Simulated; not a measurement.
# Sr3NbO2: the cost of one run

Computed with an electronic-structure code (DFT PBE, scalar-relativistic, plane waves, PAW, unless a step's input says otherwise).

1 further run of the same task is left out (set aside as unsound or not needed).

**1. The system as given**

Symmetry: P6/mmm, No. 191, hexagonal system. The conventional cell has a = 6.008 Å, b = 6.008 Å, c = 4.798 Å, α = 90.00°, β = 90.00°, γ = 120.00°. Sr (site symmetry mmm) has 4 O at 2.96 Å and 4 Sr at 3.00 Å in its first shell of neighbours. Around Nb (site symmetry 6/mmm) lie 6 O at 3.47 Å and 12 Sr at 3.84 Å. Around O (site symmetry -6m2) lie 6 Sr at 2.96 Å and 3 Nb at 3.47 Å.

Coordinates:

```cif
data_structure
_symmetry_space_group_name_H-M 'P6/mmm'
_symmetry_Int_Tables_number 191
_cell_length_a 6.0076
_cell_length_b 6.0076
_cell_length_c 4.7980
_cell_angle_alpha 90.000
_cell_angle_beta 90.000
_cell_angle_gamma 120.000
_cell_volume 149.96
loop_
_atom_site_label
_atom_site_type_symbol
_atom_site_symmetry_multiplicity
_atom_site_Wyckoff_symbol
_atom_site_fract_x
_atom_site_fract_y
_atom_site_fract_z
_atom_site_occupancy
Sr1 Sr 3 f 0.50000 0.00000 0.00000 1
Nb1 Nb 1 b 0.00000 0.00000 0.50000 1
O1 O 2 d 0.33333 0.66667 0.50000 1
```

A structure generator made this guess: random cell by space group and Wyckoff sites (P6/mmm, No. 191). Its size is a rough estimate.

**2. The guess as it stands, on a coarse mesh**

Input file input.yaml:

```yaml
crystal:
  lattice:
    - [6.0075507, 0.0, 0.0]
    - [-3.00377535, 5.20269152, 0.0]
    - [0.0, 0.0, 4.79803324]
  atoms:
    - { symbol: Sr, position: [0.5, 0.0, 0.0] }
    - { symbol: Sr, position: [0.0, 0.5, 0.0] }
    - { symbol: Sr, position: [0.5, 0.5, 0.0] }
    - { symbol: Nb, position: [0.0, 0.0, 0.5] }
    - { symbol: O, position: [0.33333333, 0.66666667, 0.5] }
    - { symbol: O, position: [0.66666667, 0.33333333, 0.5] }
basis:
  ecutwfc: 420
kpoints:
  mp_grid: { grid: [3, 3, 4] }
hamiltonian:
  xc: pbe
scf:
  occupations: { method: gaussian, width: 0.1 }
  lower_state_search: "off"
output:
  forces: true
  stress: true
  eigenvalues: true
```

Run with:

```console
$ dft run input.yaml --threads 1 --pin off --max-ram 2560MiB --backend cpu --events-out ev --progress --plain --runs-dir out
```

**Question.** How long does this run take on 1 thread of Intel Xeon at 2.50GHz (Skylake/Cascade Lake), shared host, and how much memory does it need?

About 8.6 s, with a peak of 0.42 GiB.
